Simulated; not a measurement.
# Sc2GaN2: the cost of one run

Method: DFT PBE, scalar-relativistic, plane waves, PAW.

### 1 Starting point

The structure is trigonal, space group P-3m1 (No. 164). The conventional cell has a = 3.524 Å, b = 3.524 Å, c = 6.149 Å, α = 90.00°, β = 90.00°, γ = 120.00°. Around Sc (site symmetry 3m) lie 4 N at 2.10 to 2.13 Å. Around Ga (site symmetry -3m) lie 6 Sc at 2.68 Å and 6 N at 3.06 Å. N (site symmetry 3m) is surrounded by 4 Sc at 2.10 to 2.13 Å and 3 Ga at 3.06 Å.

Structure file:

```
Sc Ga N
1.0
     3.52401    0.00000    0.00000
    -1.76200    3.05188    0.00000
     0.00000    0.00000    6.14858
Sc Ga N
2 1 2
Direct
  0.66667 0.33333 0.71643
  0.33333 0.66667 0.28357
  0.00000 0.00000 0.00000
  0.66667 0.33333 0.37081
  0.33333 0.66667 0.62919
```

The cell is invented: species swapped into a database cell of Er2SO2 (P-3m1, No. 164), with Sc on the Er sites, Ga on the S sites and N on the O sites. Its size is a rough estimate.

### 2 Probe: one point on a coarse mesh

input.yaml reads:

```yaml
crystal:
  lattice:
    - [3.52400994, 0.0, 0.0]
    - [-1.76200497, 3.05188213, 0.0]
    - [0.0, 0.0, 6.14857718]
  atoms:
    - { symbol: Sc, position: [0.66666667, 0.33333333, 0.716434] }
    - { symbol: Sc, position: [0.33333333, 0.66666667, 0.283566] }
    - { symbol: Ga, position: [0.0, 0.0, 0.0] }
    - { symbol: "N", position: [0.66666667, 0.33333333, 0.37080869] }
    - { symbol: "N", position: [0.33333333, 0.66666667, 0.62919131] }
basis:
  ecutwfc: 420
kpoints:
  mp_grid: { grid: [6, 6, 4] }
hamiltonian:
  xc: pbe
scf:
  occupations: { method: gaussian, width: 0.1 }
  lower_state_search: "off"
output:
  forces: true
  stress: true
  eigenvalues: true
```

Command:

```sh
dft run input.yaml --threads 1 --pin off --max-ram 2560MiB --backend cpu --events-out ev --progress --plain --runs-dir out
```

What time and memory should one allow on 1 thread of Intel Xeon Gold 6455B (Sapphire Rapids), shared host?

About 1.6 s, with a peak of 0.4 GiB.
